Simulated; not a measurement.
# Mg5NiTe6: from a guess to a relaxed structure, part 3 of 3

Aim: relax a trial structure of Mg5NiTe6 and see where it ends.

DFT PBE, scalar-relativistic, plane waves, PAW. Earlier steps stand in the parts before.

### Step 4. Final relaxation

The end of the coarse run is made exact in the group found at a tolerance of 0.06 Å and reduced to its primitive cell.

File input.yaml:

```yaml
crystal:
  lattice:
    - [4.2101413434, 0.0, 0.0]
    - [-2.1050706717, 3.6460893569, 0.0]
    - [0.0, 0.0, 19.9239930849]
  atoms:
    - { symbol: Mg, position: [0.0, 0.0, 0.8267618698] }
    - { symbol: Mg, position: [0.0, 0.0, 0.1732381302] }
    - { symbol: Mg, position: [0.0, 0.0, 0.0] }
    - { symbol: Mg, position: [0.0, 0.0, 0.3463026118] }
    - { symbol: Mg, position: [0.0, 0.0, 0.6536973882] }
    - { symbol: Ni, position: [0.0, 0.0, 0.5], spin: 1.15 }
    - { symbol: Te, position: [0.3333333333, 0.6666666667, 0.9134589675] }
    - { symbol: Te, position: [0.3333333333, 0.6666666667, 0.2596078005] }
    - { symbol: Te, position: [0.6666666667, 0.3333333333, 0.0865410325] }
    - { symbol: Te, position: [0.6666666667, 0.3333333333, 0.7403921995] }
    - { symbol: Te, position: [0.3333333333, 0.6666666667, 0.5681681632], spin: 0.2 }
    - { symbol: Te, position: [0.6666666667, 0.3333333333, 0.4318318368], spin: 0.2 }
basis:
  ecutwfc: 420
kpoints:
  mp_grid: { grid: [12, 12, 2] }
hamiltonian:
  xc: pbe
scf:
  occupations: { method: gaussian, width: 0.01 }
output:
  forces: true
  stress: true
  eigenvalues: true
  populations: true
  write_density: true
  write_potential: true
  elf: true
  volumetric_format: npy
magnetization:
  spin_polarized: true
relax:
  adjacent_minimum: "off"
  f_tol: 0.01
  max_steps: 80
  cell: { stress_tol: 0.05 }
```

The run is started by

```console
$ dft run input.yaml --threads 1 --pin off --max-ram 2560MiB --backend cpu --events-out ev --progress --plain --runs-dir out
```

The program printed:

```text
Warning: RAYON_NUM_THREADS=1 ignored (pool sized by the plan → 1); use --threads N
Engine: dft, x86_64-unknown-linux-gnu
Pseudopotentials: kind: paw
Pseudopotential: Mg, paw, valence charge 10, recommended cutoff 420 eV (normal), Mg.paw
Pseudopotential: Ni, paw, valence charge 18, recommended cutoff 420 eV (normal), Ni.paw
Pseudopotential: Te, paw, valence charge 16, recommended cutoff 420 eV (normal), Te.paw
Functional definition: PBE
  parameter kappa = 0.804
  parameter beta = 0.06672455060314922
  exchange = pbe_x(kappa = kappa, mu = beta*pi^2/3)
  correlation = pbe_c(beta = beta)
Crystal: 12 atoms, lattice volume = 305.844 Å³
Basis set: ecut = 420 eV, 5881 PW (Γ), exchange–correlation on 60×60×270 points (8 copies of the dense FFT grid, shifted against one another)
Bands: 100, of which v1, the nominal top of the filled ones, is band 82 counted from 1 (81 counted from 0)
Symmetry: 12 space group operations
Space group: P-3m1 (ITA 164), of the structure as read, at distance tolerance 6.7e-5 Å
Magnetic group: BNS 164.85 (UNI 1315), of the structure as read, at distance tolerance 6.7e-5 Å
k-points: 38 of 288
Non-local potential: Mg, projectors of the file, l = 0: 3, l = 1: 2, l = 2: 1
Non-local potential: Ni, projectors of the file, l = 0: 3, l = 1: 2, l = 2: 3, l = 3: 1
Non-local potential: Te, projectors of the file, l = 0: 2, l = 1: 2, l = 2: 2, l = 3: 2
PAW form: soft (Blöchl's): semilocal exchange-correlation on the pseudo side does not see the compensation charge
PAW one-centre angular grid: Mg, 110 points (default); XC on 64 Gauss nodes
PAW one-centre angular grid: Ni, 590 points (default); XC on 64 Gauss nodes
PAW one-centre angular grid: Te, 590 points (default); XC on 64 Gauss nodes
Initial density: superposition of atomic densities (chi_scale 0.1, normalization cell, long waves 59 % of neutral atoms (reshape's long-wave potential 1.59 eV rms, cloud 2.79 Å wide))
Starting moments: Σ|m| = 1.55 μB on 3 of 12 sites
Initial wavefunctions: pseudopotential atomic-orbital guess
Functional: x = pbe(κ = 0.804, μ = 0.2195149727645171), c = pbe(β = 0.06672455060314922)
SCF iter   1: F=—  HF=-57346.011897 eV  |F-HF|=—  |Δ(HF+E_count)|=         —  Δρ=2.06e-2 (↑1.25e-2 ↓2.06e-2)  dr2=1.16e1  dr2_m=1.29e-1  M=1.594 μB ∫|m|=1.616 μB  β_m=0.30  ethr=3.10e-3  ⟨swp⟩=6.9  Hψ=28953  notcnv=0  defer=289
Mixer restart at iter 1: flushing history
preconditioner: auto → Kerker (q_TF=auto, 2.459 Å⁻¹)  [metal: Δε(μ)=0.006 eV  Ē_g=8.066 eV  σ=0.010 eV  W_gap=0.34  n_scr=80 (ndim 8)  ℏωp=15.9 eV  f_vac=0.000  D(μ)=6.09/eV (n_scr^D=42)]
spin=Collinear: Kerker preconditioning applied to the charge; magnetization (m = ρ↑ − ρ↓) channel mixes plain (no charge-response kernel on spin).
SCF iter   2: F=—  HF=-57345.602699 eV  |F-HF|=—  |Δ(HF+E_count)|=   4.09e-1  Δρ=1.27e-2 (↑1.07e-2 ↓1.27e-2)  dr2=5.92e0  dr2_m=7.03e-2  M=1.742 μB ∫|m|=1.763 μB  β_m=0.40  ethr=3.10e-3  ⟨swp⟩=2.0  Hψ=10006  notcnv=0  defer=661
SCF iter   3: F=—  HF=-57346.278650 eV  |F-HF|=—  |Δ(HF+E_count)|=   6.76e-1  Δρ=7.86e-3 (↑5.47e-3 ↓7.86e-3)  dr2=3.51e0  dr2_m=1.81e-2  M=1.771 μB ∫|m|=1.820 μB  β_m=0.31  ethr=3.10e-3  ⟨swp⟩=2.1  Hψ=9337  notcnv=0  defer=832
SCF iter   4: F=—  HF=-57346.389903 eV  |F-HF|=—  |Δ(HF+E_count)|=   1.11e-1  Δρ=5.01e-3 (↑2.62e-3 ↓5.01e-3)  dr2=9.62e-1  dr2_m=9.40e-3  M=1.913 μB ∫|m|=1.976 μB  β_m=0.61  ethr=2.14e-3  ⟨swp⟩=1.9  Hψ=8735  notcnv=0  defer=885
SCF iter   5: F=—  HF=-57346.344739 eV  |F-HF|=—  |Δ(HF+E_count)|=   4.52e-2  Δρ=3.62e-3 (↑1.46e-3 ↓3.62e-3)  dr2=3.53e-1  dr2_m=5.32e-3  M=2.000 μB ∫|m|=2.081 μB  β_m=0.58  ethr=5.87e-4  ⟨swp⟩=2.4  Hψ=9376  notcnv=0  defer=903
SCF iter   6: F=—  HF=-57346.324302 eV  |F-HF|=—  |Δ(HF+E_count)|=   2.04e-2  Δρ=4.05e-3 (↑1.98e-3 ↓4.05e-3)  dr2=2.97e-1  dr2_m=3.69e-3  M=2.000 μB ∫|m|=2.092 μB  β_m=0.79  ethr=2.15e-4  ⟨swp⟩=2.1  Hψ=8813  notcnv=0  defer=892
SCF iter   7: F=—  HF=-57346.339131 eV  |F-HF|=—  |Δ(HF+E_count)|=         —  Δρ=2.99e-3 (↑2.00e-3 ↓2.99e-3)  dr2=2.14e-1  dr2_m=9.12e-4  M=2.000 μB ∫|m|=2.098 μB  β_m=0.79  ethr=1.81e-4  ⟨swp⟩=2.0  Hψ=8094  notcnv=0  defer=896
SCF iter   8: F=—  HF=-57346.334079 eV  |F-HF|=—  |Δ(HF+E_count)|=   5.05e-3  Δρ=1.67e-3 (↑1.67e-3 ↓1.28e-3)  dr2=1.26e-1  dr2_m=3.10e-4  M=2.000 μB ∫|m|=2.097 μB  β_m=0.59  ethr=1.30e-4  ⟨swp⟩=1.9  Hψ=8431  notcnv=0  defer=894
SCF iter   9: F=—  HF=-57346.324922 eV  |F-HF|=—  |Δ(HF+E_count)|=   9.16e-3  Δρ=1.16e-3 (↑1.16e-3 ↓6.00e-4)  dr2=3.31e-2  dr2_m=9.97e-4  M=2.000 μB ∫|m|=2.096 μB  β_m=0.33  ethr=7.68e-5  ⟨swp⟩=2.1  Hψ=8422  notcnv=0  defer=885
SCF iter  10: F=—  HF=-57346.322621 eV  |F-HF|=—  |Δ(HF+E_count)|=   2.30e-3  Δρ=6.80e-4 (↑6.80e-4 ↓6.11e-4)  dr2=7.18e-3  dr2_m=6.21e-4  M=2.000 μB ∫|m|=2.095 μB  β_m=0.83  ethr=2.02e-5  ⟨swp⟩=2.2  Hψ=8872  notcnv=0  defer=884
SCF iter  11: F=—  HF=-57346.321740 eV  |F-HF|=—  |Δ(HF+E_count)|=   8.81e-4  Δρ=1.59e-4 (↑1.59e-4 ↓1.17e-4)  dr2=7.65e-4  dr2_m=2.36e-5  M=2.000 μB ∫|m|=2.091 μB  β_m=0.92  ethr=4.38e-6  ⟨swp⟩=2.1  Hψ=13002  notcnv=0  defer=881
SCF iter  12: F=—  HF=-57346.321743 eV  |F-HF|=—  |Δ(HF+E_count)|=   3.27e-6  Δρ=1.38e-4 (↑8.04e-5 ↓1.38e-4)  dr2=3.57e-4  dr2_m=3.14e-6  M=2.000 μB ∫|m|=2.092 μB  β_m=0.90  ethr=4.66e-7  ⟨swp⟩=2.0  Hψ=9205  notcnv=0  defer=881
SCF iter  13: F=—  HF=-57346.321721 eV  |F-HF|=—  |Δ(HF+E_count)|=   2.27e-5  Δρ=1.47e-4 (↑6.92e-5 ↓1.47e-4)  dr2=2.46e-4  dr2_m=5.28e-6  M=2.000 μB ∫|m|=2.091 μB  β_m=0.84  ethr=2.18e-7  ⟨swp⟩=2.0  Hψ=13786  notcnv=0  defer=881
SCF iter  14: F=—  HF=-57346.321697 eV  |F-HF|=—  |Δ(HF+E_count)|=   2.34e-5  Δρ=7.41e-5 (↑4.18e-5 ↓7.41e-5)  dr2=7.41e-5  dr2_m=9.35e-7  M=2.000 μB ∫|m|=2.092 μB  β_m=0.77  ethr=1.50e-7  ⟨swp⟩=2.0  Hψ=13458  notcnv=0  defer=881
SCF iter  15: F=—  HF=-57346.321723 eV  |F-HF|=—  |Δ(HF+E_count)|=   2.58e-5  Δρ=3.42e-5 (↑1.03e-5 ↓3.42e-5)  dr2=2.20e-5  dr2_m=7.78e-7  M=2.000 μB ∫|m|=2.091 μB  β_m=0.80  ethr=4.52e-8  ⟨swp⟩=2.0  Hψ=8684  notcnv=0  defer=881
SCF iter  16: F=—  HF=-57346.321721 eV  |F-HF|=—  |Δ(HF+E_count)|=   2.25e-6  Δρ=2.90e-5 (↑1.54e-5 ↓2.90e-5)  dr2=9.17e-6  dr2_m=1.49e-7  M=2.000 μB ∫|m|=2.092 μB  β_m=0.74  ethr=1.34e-8  ⟨swp⟩=1.8  Hψ=7892  notcnv=0  defer=881
SCF iter  17: F=—  HF=-57346.321719 eV  |F-HF|=—  |Δ(HF+E_count)|=   1.81e-6  Δρ=6.97e-6 (↑3.01e-6 ↓6.97e-6)  dr2=2.98e-7  dr2_m=5.38e-8  M=2.000 μB ∫|m|=2.092 μB  β_m=0.87  ethr=5.59e-9  ⟨swp⟩=2.0  Hψ=8602  notcnv=0  defer=881
SCF iter  18: F=—  HF=-57346.321719 eV  |F-HF|=—  |Δ(HF+E_count)|=   1.06e-7  Δρ=5.84e-6 (↑2.27e-6 ↓5.84e-6)  dr2=2.02e-7  dr2_m=1.06e-8  M=2.000 μB ∫|m|=2.092 μB  β_m=0.84  ethr=1.82e-10  ⟨swp⟩=2.0  Hψ=11333  notcnv=0  defer=881
SCF iter  19: F=—  HF=-57346.321719 eV  |F-HF|=—  |Δ(HF+E_count)|=   6.40e-9  Δρ=1.41e-6 (↑4.19e-7 ↓1.41e-6)  dr2=1.20e-8  dr2_m=9.11e-10  M=2.000 μB ∫|m|=2.092 μB  β_m=0.92  ethr=1.23e-10  ⟨swp⟩=2.0  Hψ=11440  notcnv=0  defer=881
SCF iter  20: F=-57346.321719 eV  HF=-57346.321719 eV  |F-HF|=9.40e-9  |Δ(HF+E_count)|=   2.29e-9  Δρ=1.42e-6 (↑3.34e-7 ↓1.42e-6)  dr2=1.10e-8  dr2_m=9.14e-10  M=2.000 μB ∫|m|=2.092 μB  ethr=7.33e-12  ⟨swp⟩=15.0  Hψ=57068  notcnv=0
SCF 1 converged in 20 iterations: F = -57346.321719 eV  dr2 = 1.10e-8
relax step   1: F+E_penalty+E_count = -57346.32171916 eV  Δ(F+E_penalty+E_count) = +0.000e0 eV  max|allowed force component| = 3.193e-2 eV/Å  Δτ_max = 0.0000 Å  P = +0.018 GPa  Ω = 305.844 Å³  (20 SCF iters, dr2 threshold 1.00e-7 eV, accepted)
[... 20 lines left out ...]
relax step   2: F+E_penalty+E_count = -57346.32219396 eV  Δ(F+E_penalty+E_count) = -4.748e-4 eV  max|allowed force component| = 1.108e-2 eV/Å  Δτ_max = 0.0061 Å  P = -0.000 GPa  Ω = 305.956 Å³  energy of the carried Pulay correction = -1.319e-5 eV  (9 SCF iters, accepted)
[... 13 lines left out ...]
relax step   3: F+E_penalty+E_count = -57346.32222676 eV  Δ(F+E_penalty+E_count) = -3.280e-5 eV  max|allowed force component| = 6.518e-3 eV/Å  Δτ_max = 0.0036 Å  P = -0.002 GPa  Ω = 305.946 Å³  energy of the carried Pulay correction = -1.200e-5 eV  (8 SCF iters, dr2 threshold 7.68e-9 eV, accepted)
[... 12 lines left out ...]
relax step   4: F+E_penalty+E_count = -57346.32223140 eV  Δ(F+E_penalty+E_count) = -4.639e-6 eV  max|allowed force component| = 6.511e-3 eV/Å  Δτ_max = 0.0000 Å  P = -0.002 GPa  Ω = 305.946 Å³  stress off target by 5.08e-3 GPa  SCF on the basis re-selected at this cell (its energy is not comparable with the rows above)  (7 SCF iters)
basis re-selected at this cell: Δ(F+E_penalty+E_count) = -4.639e-6 eV, ΔP = +0.000 GPa vs the last step (what re-selecting the basis moved, of the pressure what is left beyond the Pulay correction that the steps carried, after the strain that the cell walked since its last selection, with what the two solves' SCF thresholds leave and, on support functions, any second-order correction that the steps lacked; it is no measure of the basis error at this ecutwfc). This SCF's stress stands 5.08e-3 GPa from its target on what of the cell is left free (relax.cell.stress_tol is 5.00e-2 GPa) and its largest allowed force component is 6.51e-3 eV/Å (relax.f_tol is 1.00e-2 eV/Å): within both
SCF converged after 7 iterations
Magnetization: 2.0000 μB (83.0000 up, 81.0000 down)
Absolute magnetization: 2.0934 μB (∫|ρ↑−ρ↓|, with the PAW one-centre terms)
Spin contamination: 0.0068 ħ² per cell (⟨S²⟩ above its minimum at these occupations)
Per-site moments (μB) at R_I (Å): [(0.007904679417590045, 1.2292737453586287), (0.007904679417590054, 1.22927374535863), (0.0027953001992895438, 1.2292315880543934), (0.03637365894885135, 1.2266785932854054), (0.036373658948851154, 1.2266785932854058), (1.065522390424292, 1.1484601471965545), (0.007119490395150842, 1.2292315880543934), (0.028547193260196505, 1.228492327815167), (0.007119490395150614, 1.2292315880543938), (0.028547193260196235, 1.2284923278151672), (0.19040504431252328, 1.1484601471965545), (0.19040504431252306, 1.1484601471965545)]
Free energy (F): -57346.322231 eV
Harris-Foulkes:  -57346.322231 eV  (|F-HF|=1.46e-11)
Internal energy: -57346.322231 eV  (E = F + TS)
E sigma→0 (E₀):  -57346.322231 eV
Fermi energy:    8.757974 eV
--- Per-component energies (eV) ---
  E_band       = -3659.538434
  E_kinetic    = 1746.862719
  E_local      = -22557.163223  (includes V_loc(G=0)·N_el)
  E_nonlocal   = -739.025026
  E_hartree    = 10890.057462
  E_xc         = -975.812167
  E_vxc        = -922.033359  (∫ρ·V_xc dr)
  E_paw        = -31078.432521  (= ΣΔE_a)
  E_vpaw       = -2968.293871  (= ΣTr[D̂ρ^β])
  E_aug_tail   = -0.000671  (compensation charges beyond the density's cutoff)
  E_ewald      = -14632.808806
  E_smearing   = -0.000000  (= −TS)
  E_closure    = -0.000000  (closes the sum)
  Σ components = -57346.322231   (vs F -57346.322231, Δ=0.00e0)
--- Forces (eV/Å), atoms counted from 1 ---
  atom   1  Mg     0.00000000     0.00000000    -0.00014297
  atom   2  Mg     0.00000000    -0.00000000     0.00014297
  atom   3  Mg    -0.00000000     0.00000000     0.00000000
  atom   4  Mg    -0.00000000    -0.00000000     0.00202732
  atom   5  Mg     0.00000000     0.00000000    -0.00202732
  atom   6  Ni     0.00000000     0.00000000     0.00000000
  atom   7  Te    -0.00000000    -0.00000000     0.00137905
  atom   8  Te    -0.00000000    -0.00000000    -0.00019825
  atom   9  Te     0.00000000     0.00000000    -0.00137905
  atom  10  Te     0.00000000     0.00000000     0.00019825
  atom  11  Te    -0.00000000    -0.00000000    -0.00651097
  atom  12  Te     0.00000000     0.00000000     0.00651097
  max |Σ_I F_I| component: 3.83e-18 eV/Å
--- Stress (GPa, compression-positive) ---
       -0.000340      -0.000000       0.000000
        0.000000      -0.000340      -0.000000
        0.000000      -0.000000      -0.005077
  P = ⅓ Tr σ = -0.0019 GPa (-0.019 kbar)
--- Band table (eV; the first three rows and the last of 76) ---
  k-point 0 ↑: bands = ["-95.2214", "-67.9185", "-67.9066", "-67.9066", "-67.8055", "-67.8055", "-55.6315", "-55.6315", "-55.5886", "-34.6732", "-34.6732", "-34.6693", "-34.6613", "-34.6613", "-34.6613", "-34.6613", "-34.6570", "-34.6566", "-34.5629", "-34.5629", "-34.5629", "-34.5629", "-34.5521", "-34.5521", "-27.8958", "-27.8958", "-27.8947", "-27.8947", "-27.8803", "-27.8803", "-27.8750", "-27.8750", "-27.8677", "-27.8665", "-27.6254", "-27.6254", "-27.6254", "-27.6254", "-27.6212", "-27.6212", "-27.6182", "-27.6182", "-27.6174", "-27.6174", "-27.6134", "-27.6134", "-27.6134", "-27.6134", "-27.6123", "-27.6120", "-27.6106", "-27.6106", "-27.6105", "-27.6105", "-3.7044", "-3.1743", "-3.0600", "-2.5889", "-2.4783", "-2.1117", "3.2332", "4.1480", "4.3028", "5.1484", "5.1484", "6.1618", "6.4951", "6.4951", "6.5913", "6.9703", "7.6741", "7.6741", "7.7115", "7.7115", "7.8814", "7.8814", "7.9016", "7.9016", "8.0268", "8.0268", "8.4490", "8.6750", "8.6750", "10.1822", "11.0198", "11.1027", "11.1987", "11.3642", "11.3749", "13.1750", "13.1750", "13.2709", "13.2709", "13.4915", "13.4915", "13.5133", "13.5796", "13.5796", "13.6231", "13.6231"]
[... 3 lines left out ...]
--- Relaxed structure (3 steps of the walk, 3 accepted, 1 SCFs on fresh bases) ---
  F+E_penalty+E_count = -57346.32223140 eV   max|allowed force component| = 6.511e-3 eV/Å   (the final SCF, on the basis selected at the relaxed cell)
  cell:  # Å, volume = 305.9460 Å³
    - [4.206554177301195, 5.1348262728022754e-33, 1.8501222930041353e-19]
    - [-2.1032770886505974, 3.6429827799383845, -9.250611465020684e-20]
    - [8.755483667990875e-19, 5.3156150504285206e-33, 19.96462763751685]
  atoms:
    - { symbol: Mg, position: [4.297576318788168e-20, -9.70692237409834e-35, 0.8270072587016426] }
    - { symbol: Mg, position: [-4.2975763187881984e-20, -4.6310777505144785e-36, 0.17299274129835768] }
    - { symbol: Mg, position: [-1.3794083643925327e-34, -6.240491899455762e-35, 3.6277941135778974e-21] }
    - { symbol: Mg, position: [-7.765676405935057e-20, 8.574371676695368e-36, 0.3458591965672254] }
    - { symbol: Mg, position: [7.765676405935035e-20, -1.3228375554687639e-34, 0.6541408034327747] }
    - { symbol: Ni, position: [-1.2037062152420224e-34, -1.0133348345185155e-35, 0.5] }
    - { symbol: Te, position: [0.3333333333333333, 0.6666666666666667, 0.9135080462326036] }
    - { symbol: Te, position: [0.3333333333333333, 0.6666666666666667, 0.2595222470959445] }
    - { symbol: Te, position: [0.6666666666666667, 0.3333333333333333, 0.08649195376739637] }
    - { symbol: Te, position: [0.6666666666666667, 0.3333333333333333, 0.7404777529040557] }
    - { symbol: Te, position: [0.3333333333333333, 0.6666666666666667, 0.5681849355310433] }
    - { symbol: Te, position: [0.6666666666666667, 0.3333333333333333, 0.4318150644689567] }
--- Löwdin populations: 12 sites ---
  site symbol       q [e]    m [muB]
     0     Mg      8.6590     0.0068
     1     Mg      8.6590     0.0068
     2     Mg      8.6561     0.0023
     3     Mg      8.6677     0.0210
     4     Mg      8.6677     0.0210
     5     Ni     17.4683     1.0068
     6     Te     17.1502     0.0097
     7     Te     17.1332     0.0405
     8     Te     17.1502     0.0097
     9     Te     17.1332     0.0405
    10     Te     16.7097     0.3961
    11     Te     16.7097     0.3961
  spilling = 0.007536 (of n_electrons = 164.000000)
```

Wall time 26 min (1 thread of Intel Xeon at 2.50GHz (Skylake/Cascade Lake), shared host); peak memory 1.7 GiB.

Step by step:

```
step  E - E(step 1) (eV/cell)  largest force component (eV/Å)  pressure (GPa)  volume (Å³)
   1                   0.0000                          0.0319            0.02       305.84
   2                  -0.0005                          0.0111            0.00       305.96
   3                  -0.0005                          0.0065            0.00       305.95
   4                  -0.0005                          0.0065            0.00       305.95
```

Step 1 is the start. Step 4 repeats the geometry before it on a plane-wave basis chosen anew for that cell, so its energy need not be comparable with the rows above.

|  | before | after | change |
| --- | --- | --- | --- |
| a (Å) | 4.210 | 4.207 | -0.1 % |
| b (Å) | 4.210 | 4.207 | -0.1 % |
| c (Å) | 19.924 | 19.965 | +0.2 % |
| volume (Å³/atom) | 25.49 | 25.50 | 0.0 % |
| shortest distance (Å) | 2.784 | 2.784 | 0.0 % |
| space group (0.01 Å) | P-3m1 | P-3m1 | same |

Forces and stress were held to the start's 12 operations: a distortion of lower symmetry was not tested.

Per atom:

```tsv
atom	moment in the atom's sphere (μB)	Löwdin electrons
Mg1	0.01	8.66
Mg2	0.01	8.66
Mg3	0.00	8.66
Mg4	0.04	8.67
Mg5	0.04	8.67
Ni6	1.07	17.47
Te7	0.01	17.15
Te8	0.03	17.13
Te9	0.01	17.15
Te10	0.03	17.13
Te11	0.19	16.71
Te12	0.19	16.71
```

The Löwdin counts miss 1.24 of the 164 electrons, which the atomic orbitals do not span, so they are no charges.

Density in a lattice plane of the grid's cell (edges 4.21 and 19.96 Å, at 0.000 of the third edge), which holds Mg and Ni.

Ten even steps from ' ' (0.07 e/Å³) to '@' (60.88 e/Å³):
```
            
            
..          
            
            
            
==          
            
            
@@          
            
            
==          
            
            
            
..          
            
            
++          
```
Columns run along the first of these edges and rows up along the second, over one cell in 6 and 20 even steps from the bottom left corner. Atoms in the plane (fractional): Mg at (0.00, 0.83), Mg at (1.00, 0.17), Mg at (1.00, 0.00), Mg at (1.00, 0.35), Mg at (0.00, 0.65), Ni at (1.00, 0.50).

ELF in the same plane.

Ten even steps from ' ' (0.03) to '@' (0.73):
```
  ::%%%%%%::
..==@@%%@@==
++  ======  
++  ++++++  
..==@@%%@@==
  ..%%%%%%..
::::......::
  --%%%%%%--
::::######::
@@--::..::--
::::######::
  --%%%%%%--
::::......::
  ..%%%%%%..
..==@@%%@@==
++  ++++++  
++  ======  
..==@@%%@@==
  ::%%%%%%::
::::......::
```
Columns run along the first of these edges and rows up along the second, over one cell in 6 and 20 even steps from the bottom left corner. Atoms in the plane (fractional): Mg at (0.00, 0.83), Mg at (1.00, 0.17), Mg at (1.00, 0.00), Mg at (1.00, 0.35), Mg at (0.00, 0.65), Ni at (1.00, 0.50).

Both are smooth fields of the valence electrons: close to the nuclei they are not physical.

Spin density (up less down) in a lattice plane of the grid's cell (edges 4.21 and 19.96 Å, at 0.000 of the third edge), which holds Mg and Ni.

Values in e/Å³, 12 rows by 6 columns:
```
0.00 0.00 0.00 0.00 0.00 0.00
0.00 0.00 0.00 0.00 0.00 0.00
0.00 0.00 0.00 0.00 0.00 0.00
0.00 0.00 0.00 0.00 0.00 0.00
0.00 0.00 0.01 0.02 0.01 0.00
4.47 0.11 0.00 0.00 0.00 0.11
0.00 0.00 0.01 0.02 0.01 0.00
0.00 0.00 0.00 0.00 0.00 0.00
0.00 0.00 0.00 0.00 0.00 0.00
0.00 0.00 0.00 0.00 0.00 0.00
0.00 0.00 0.00 0.00 0.00 0.00
0.00 0.00 0.00 0.00 0.00 0.00
```
Columns run along the first of these edges and rows up along the second, over one cell in 6 and 12 even steps from the bottom left corner. Atoms in the plane (fractional): Mg at (0.00, 0.83), Mg at (1.00, 0.17), Mg at (1.00, 0.00), Mg at (1.00, 0.35), Mg at (0.00, 0.65), Ni at (1.00, 0.50).

The highest ELF values outside the cores: 0.79 on the Te–Mg line, 1.4 Å from Te; 0.74 beside Te, off the lines to its neighbours, 1.4 Å from Te; 0.65 on the Te–Ni line, 1.2 Å from Te.

### Step 5. Summary of results

This closing draws on all 3 parts. Changes of volume or cell count from the first structure of part 1.

```
                              quantity                                                                        value
symmetry at the end (tolerance 0.02 Å)                                                  space group P-3m1 (No. 164)
                     conventional cell  a = 4.207 Å, b = 4.207 Å, c = 19.965 Å, α = 90.00°, β = 90.00°, γ = 120.00°
                                volume                                                                25.50 Å³/atom
              energy over the elements                                                                -0.65 eV/atom
                       gap on the mesh                                                                      0.15 eV
                          total moment                                                                 2.00 μB/cell
```

In words: The space group P-3m1 (No. 164) is kept, and the volume per atom grows by 1.2 % from the first guess. It lies below the elements, which doesn't yet make it stable: competing phases were not computed in this session. No finished test with a distortion of lower symmetry is shown, so the end may be a saddle point. Spin-orbit coupling is left out, which matters for the bands of Te. Other magnetic orders were not searched.
